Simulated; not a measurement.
# GeSiH4F (SMILES F[SiH][GeH3]) at U-r2SCAN/def2-SVPD

Aim: the vertical electron affinity of GeSiH4F at U-r2SCAN/def2-SVPD, from 2 runs. 

The calculation is run with an electronic-structure code.

33 further runs of the same task are left out: 33 set aside as unsound or not needed. Runs told in other sessions of the task aren't counted.

## 1. Starting point

GeSiH4F: 7 atoms, total charge 0, spin state doublet. As SMILES, `F[SiH][GeH3]`. The shape is that of a PBE0-D4/def2-TZVP optimisation.

Bond lengths: F1–Si2 1.610 Å, Si2–Ge3 2.386 Å, Si2–H4 1.494 Å, Ge3–H5 1.538 Å, Ge3–H6 1.535 Å, Ge3–H7 1.540 Å. Angles: F1–Si2–Ge3 110.1°, F1–Si2–H4 106.6°, Ge3–Si2–H4 113.1°, Si2–Ge3–H5 107.6°, Si2–Ge3–H6 109.9°, Si2–Ge3–H7 112.2°, H5–Ge3–H6 109.0°, H5–Ge3–H7 109.1°, H6–Ge3–H7 109.0°.

## 2. A single-point energy at U-r2SCAN/def2-SVPD

molecule.yaml

```yaml
crystal:
  periodic: [false, false, false]
  atoms:
    - {symbol: F, position_ang: [-0.828200, -1.797600, 1.409500]}
    - {symbol: Si, position_ang: [-0.880400, -1.140500, -0.059400]}
    - {symbol: Ge, position_ang: [0.333800, 0.913400, -0.081600]}
    - {symbol: H, position_ang: [-0.325400, -2.158700, -1.001700]}
    - {symbol: H, position_ang: [0.289700, 1.465200, -1.516000]}
    - {symbol: H, position_ang: [-0.331000, 1.924700, 0.863100]}
    - {symbol: H, position_ang: [1.802700, 0.725500, 0.340400]}
basis:
  gaussian: {orbitals: def2-SVPD}
total_charge: 0
magnetization: {spin_polarized: true, initial_magnetization: 1}
hamiltonian: {xc: {name: r2SCAN}}
accuracy: high
output: {orbitals: {seedname: orbitals}}
```

Command:

```bash
$ dft run molecule.yaml --threads 1 --pin off --max-ram 3480MiB --events-out events.jsonl --progress --plain --runs-dir runs
```

The program printed:

```text
Warning: RAYON_NUM_THREADS=1 ignored (pool sized by the plan → 1); use --threads N
Functional definition: r2SCAN
  name "r2SCAN"
  parameter k0 = 0.174
  parameter k1 = 0.065
  parameter a1 = 4.9479
  exchange = r2scan_x(k0 = k0, k1 = k1, a1 = a1)
  correlation = r2scan_c
2290 factors; integrals over basis functions are off by at most 4.5e-9 eV
mean field evaluation 1: about -67162.4127 eV, gradient 2.5e1 eV
mean field evaluation 2: about -67156.6291 eV, gradient 5.0e1 eV
mean field evaluation 4: about -67164.4051 eV, gradient 1.5e0 eV
mean field evaluation 8: about -67164.4125 eV, gradient 4.0e-2 eV
mean field evaluation 16: about -67164.4125 eV, gradient 3.6e-5 eV
mean field -67164.41246762 eV, -2468.2466325110 hartree, gradient 2.4e-8 eV, S^2 0.754428; 0 other end points of the search recorded, 0 dependent functions left out
reference -67164.41247139 eV, -2468.2466326496 hartree; 30, 29 occupied and 87, 88 virtual orbitals, 2290 factors
Total energy: -67164.41247139 eV, -2468.2466326496 hartree
```

It took 62 s on 1 thread of Arm Neoverse N1, shared host; peak memory 0.54 GiB.

## 3. The singlet anion, same level

input.yaml

```yaml
crystal:
  periodic: [false, false, false]
  atoms:
    - symbol: F
      position_ang: [-0.828200, -1.797600, 1.409500]
    - symbol: Si
      position_ang: [-0.880400, -1.140500, -0.059400]
    - symbol: Ge
      position_ang: [0.333800, 0.913400, -0.081600]
    - symbol: H
      position_ang: [-0.325400, -2.158700, -1.001700]
    - symbol: H
      position_ang: [0.289700, 1.465200, -1.516000]
    - symbol: H
      position_ang: [-0.331000, 1.924700, 0.863100]
    - symbol: H
      position_ang: [1.802700, 0.725500, 0.340400]
basis:
  gaussian:
    orbitals: def2-SVPD
total_charge: -1
hamiltonian:
  xc: {name: r2SCAN}
accuracy: high
output: {orbitals: {seedname: orbitals}}
```

Command:

```bash
$ dft run input.yaml --threads 1 --pin off --max-ram 3480MiB --events-out events.jsonl --progress --plain --runs-dir runs
```

The program printed, cut to the lines that bear on the results:

```text
Warning: RAYON_NUM_THREADS=1 ignored (pool sized by the plan → 1); use --threads N
[... 7 set-up lines as earlier in the session ...]
2291 factors; integrals over basis functions are off by at most 4.5e-9 eV
mean field evaluation 1: about -67163.5099 eV, gradient 3.1e1 eV
mean field evaluation 2: about -67161.6591 eV, gradient 4.7e1 eV
mean field evaluation 4: about -67165.3548 eV, gradient 2.2e0 eV
mean field evaluation 8: about -67165.3625 eV, gradient 1.1e-1 eV
mean field evaluation 16: about -67165.3625 eV, gradient 4.0e-5 eV
mean field -67165.36252988 eV, -2468.2815466552 hartree, gradient 9.5e-8 eV, S^2 0.000000; 0 other end points of the search recorded, 0 dependent functions left out
reference -67165.36253107 eV, -2468.2815466989 hartree; 30, 30 occupied and 87, 87 virtual orbitals, 2291 factors
Total energy: -67165.36253107 eV, -2468.2815466989 hartree
```

It took 34 s on 1 thread of Arm Neoverse N1, shared host; peak memory 0.39 GiB.

## 4. Outcome

Level: U-r2SCAN/def2-SVPD.

| quantity | value |
| --- | --- |
| doublet GeSiH4F: total energy | -2468.24663 Eh |
| doublet GeSiH4F: HOMO energy (highest over α and β) | -5.54 eV |
| doublet GeSiH4F: LUMO energy (lowest over α and β) | -3.20 eV |
| doublet GeSiH4F: ⟨S²⟩ | 0.754 |
| singlet anion: total energy | -2468.28155 Eh |
| singlet anion: HOMO energy | 1.49 eV |
| singlet anion: LUMO energy | 3.95 eV |
| singlet anion: HOMO–LUMO gap (to an unbound level, set by the basis) | 2.46 eV |
| vertical electron affinity (to the singlet anion) | 0.950 eV |

**Reading.** At fixed nuclei the extra electron is bound by 0.95 eV (21.9 kcal/mol). The HOMO (singlet anion) lies at positive energy, 1.49 eV, from the functional's self-interaction, a short basis or an electron that isn't bound; only total energies against the neutral tell.
